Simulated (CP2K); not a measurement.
**B2Si2H6 (SMILES [SiH3]B1B[SiH2]1) at GFN2-xTB**

Aim: the vertical ionisation energy of B2Si2H6 at GFN2-xTB, from 2 runs. 

The results are computed with CP2K 2026.2.

## 1. The system as given

B2Si2H6 has 10 atoms, charge 0, and is taken as a singlet. SMILES: `[SiH3]B1B[SiH2]1`. Geometry: relaxed at GFN2-xTB.

Bond lengths: Si1–B2 1.949 Å, B2–B3 1.487 Å, B2–Si4 1.961 Å, B3–Si4 2.028 Å, Si1–H5 1.479 Å, Si1–H6 1.483 Å, Si1–H7 1.485 Å, B3–H8 1.164 Å, Si4–H9 1.480 Å, Si4–H10 1.484 Å. Some angles: Si1–B2–B3 169.1°, Si1–B2–Si4 120.3°, B3–B2–Si4 70.5°, B2–B3–Si4 65.7°, B2–Si4–B3 43.7°, B2–Si1–H5 114.0°, B2–Si1–H6 114.8°, B2–Si1–H7 114.6°, B2–B3–H8 176.6°, Si4–B3–H8 117.7°.

## 2. The energy at GFN2-xTB

molecule.inp reads:

```
&GLOBAL
    PROJECT_NAME molecule
    RUN_TYPE ENERGY
    PRINT_LEVEL MEDIUM
&END GLOBAL

&FORCE_EVAL
    METHOD QUICKSTEP
    &DFT
        &QS
            METHOD XTB
            EPS_DEFAULT 1.0E-10
            &XTB
                GFN_TYPE TBLITE
                &TBLITE
                    METHOD GFN2
                &END TBLITE
                CHECK_ATOMIC_CHARGES F
            &END XTB
        &END QS
        &POISSON
            PERIODIC NONE
            POISSON_SOLVER ANALYTIC
        &END POISSON
        &SCF
            SCF_GUESS ATOMIC
            EPS_SCF 1.0E-07
            MAX_SCF 150
            ADDED_MOS 2
            &DIAGONALIZATION
                ALGORITHM STANDARD
            &END DIAGONALIZATION
            &MIXING
                METHOD DIRECT_P_MIXING
                ALPHA 0.4
            &END MIXING
        &END SCF
        &PRINT
            &MOMENTS
                PERIODIC F
                REFERENCE COM
                MAX_MOMENT 1
            &END MOMENTS
            &MO ON
                ENERGIES T
                OCCUPATION_NUMBERS T
                NDIGITS 6
                &EACH
                    QS_SCF 0
                &END EACH
                ADD_LAST NUMERIC
            &END MO
            &HIRSHFELD OFF
            &END HIRSHFELD
        &END PRINT
    &END DFT
    &SUBSYS
        &CELL
            ABC 12.8 13.2 11.2
            PERIODIC NONE
        &END CELL
        &COORD
            UNIT bohr
            Si    -2.4253879     2.1006951    -1.3233374
            B     -0.6474769    -0.9790860    -0.3639424
            B      0.3009956    -3.5768169     0.1306557
            Si     2.5851642    -0.7906614     1.4378170
            H     -4.2339314     1.7595051    -3.4261113
            H     -3.9499433     3.2652956     0.7203069
            H     -0.7600667     4.1904866    -2.1782117
            H      0.9384002    -5.6580290     0.4531563
            H      3.4306277     1.8227731     1.9600050
            H      4.7616185    -2.1341433     2.5896240
        &END COORD
        &TOPOLOGY
            &CENTER_COORDINATES
            &END CENTER_COORDINATES
        &END TOPOLOGY
    &END SUBSYS
&END FORCE_EVAL
```

Started as:

```
$ OMP_NUM_THREADS=1 cp2k.psmp -i molecule.inp -o molecule.out
```

The log of the run:

```text
CP2K| version string:                                       CP2K version 2026.2
[...]
 GLOBAL| Method name                                                        CP2K
[...]
 GLOBAL| Run type                                                         ENERGY
[...]
                             - Atoms:                                         10
[...]
                             - Spherical basis functions:                     32
[...]
 Number of electrons:                                                         20
[...]
  *** SCF run converged in    27 steps ***
[...]
  Fermi energy:                                                -0.26650675966000
[...]
 TB_DIPOLE| Moment [Debye]          1.28739173      -1.51584512       0.72760532
 TB_DIPOLE| Derivative [a.u.]       0.00000000       0.00000000       0.00000000
[...]
 ENERGY| Total FORCE_EVAL ( QS ) energy [hartree]             -8.880362213527523
[...]
```

It took 0.26 s on 1 thread of Arm Neoverse V2, shared host.

## 3. The doublet cation, same level

calc.inp reads:

```
&GLOBAL
   PROJECT_NAME calc
   RUN_TYPE ENERGY
   PRINT_LEVEL MEDIUM
&END GLOBAL

&FORCE_EVAL
   METHOD QUICKSTEP
   &DFT
      CHARGE 1
      MULTIPLICITY 2
      UNRESTRICTED_KOHN_SHAM T
      &QS
         METHOD XTB
         EPS_DEFAULT 1.0E-10
         &XTB
            GFN_TYPE TBLITE
            &TBLITE
               METHOD GFN2
            &END TBLITE
            CHECK_ATOMIC_CHARGES F
         &END XTB
      &END QS
      &POISSON
         PERIODIC NONE
         POISSON_SOLVER ANALYTIC
      &END POISSON
      &SCF
         SCF_GUESS ATOMIC
         EPS_SCF 1.0E-07
         MAX_SCF 150
         ADDED_MOS 2
         &DIAGONALIZATION
            ALGORITHM STANDARD
         &END DIAGONALIZATION
         &MIXING
            METHOD DIRECT_P_MIXING
            ALPHA 0.4
         &END MIXING
      &END SCF
      &PRINT
         &MOMENTS
            PERIODIC F
            REFERENCE COM
            MAX_MOMENT 1
         &END MOMENTS
         &MO ON
            ENERGIES T
            OCCUPATION_NUMBERS T
            NDIGITS 6
            &EACH
               QS_SCF 0
            &END EACH
            ADD_LAST NUMERIC
         &END MO
         &HIRSHFELD OFF
         &END HIRSHFELD
      &END PRINT
   &END DFT
   &SUBSYS
      &CELL
         ABC 12.8 13.2 11.2
         PERIODIC NONE
      &END CELL
      &COORD
         UNIT bohr
         Si    -2.4253879     2.1006951    -1.3233374
         B     -0.6474769    -0.9790860    -0.3639424
         B      0.3009956    -3.5768169     0.1306557
         Si     2.5851642    -0.7906614     1.4378170
         H     -4.2339314     1.7595051    -3.4261113
         H     -3.9499433     3.2652956     0.7203069
         H     -0.7600667     4.1904866    -2.1782117
         H      0.9384002    -5.6580290     0.4531563
         H      3.4306277     1.8227731     1.9600050
         H      4.7616185    -2.1341433     2.5896240
      &END COORD
      &TOPOLOGY
         &CENTER_COORDINATES
         &END CENTER_COORDINATES
      &END TOPOLOGY
   &END SUBSYS
&END FORCE_EVAL
```

Started as:

```
$ OMP_NUM_THREADS=1 cp2k.psmp calc.inp > calc.out
```

The log of the run:

```text
CP2K| version string:                                       CP2K version 2026.2
[...]
 GLOBAL| Method name                                                        CP2K
[...]
 GLOBAL| Run type                                                         ENERGY
[...]
                             - Atoms:                                         10
[...]
                             - Spherical basis functions:                     32
[...]
 Number of electrons:                                                         10
[...]
  *** SCF run converged in    41 steps ***
[...]
  Fermi energy:                                                -0.54422239462893
[...]
 TB_DIPOLE| Moment [Debye]          2.05727455      -1.49614527       1.31653599
 TB_DIPOLE| Derivative [a.u.]       0.00000000       0.00000000       0.00000000
[...]
 ENERGY| Total FORCE_EVAL ( QS ) energy [hartree]             -8.449586963310773
[...]
```

Run time: 0.32 s. Hardware: 1 thread of Arm Neoverse V2, shared host.

## 4. Outcome

At GFN2-xTB:

| quantity | value |
| --- | --- |
| singlet B2Si2H6: total energy | -8.88036 Eh |
| singlet B2Si2H6: dipole moment (from atomic charges alone) | 2.12 D |
| singlet B2Si2H6: HOMO energy | -8.68 eV |
| singlet B2Si2H6: LUMO energy | -6.36 eV |
| singlet B2Si2H6: HOMO–LUMO gap | 2.32 eV |
| doublet cation: total energy | -8.44959 Eh |
| doublet cation: HOMO energy (highest over α and β) | -14.96 eV |
| doublet cation: LUMO energy (lowest over α and β) | -14.66 eV |
| vertical ionisation energy (to the doublet cation) | 11.722 eV |

The vertical ionisation energy comes to 11.72 eV (270 kcal/mol). xTB total energies overstate such differences by several eV unless an empirical shift is taken off; none is applied here. The dipole (singlet B2Si2H6) comes from point charges on the atoms alone, without atomic dipoles, so it is partial.
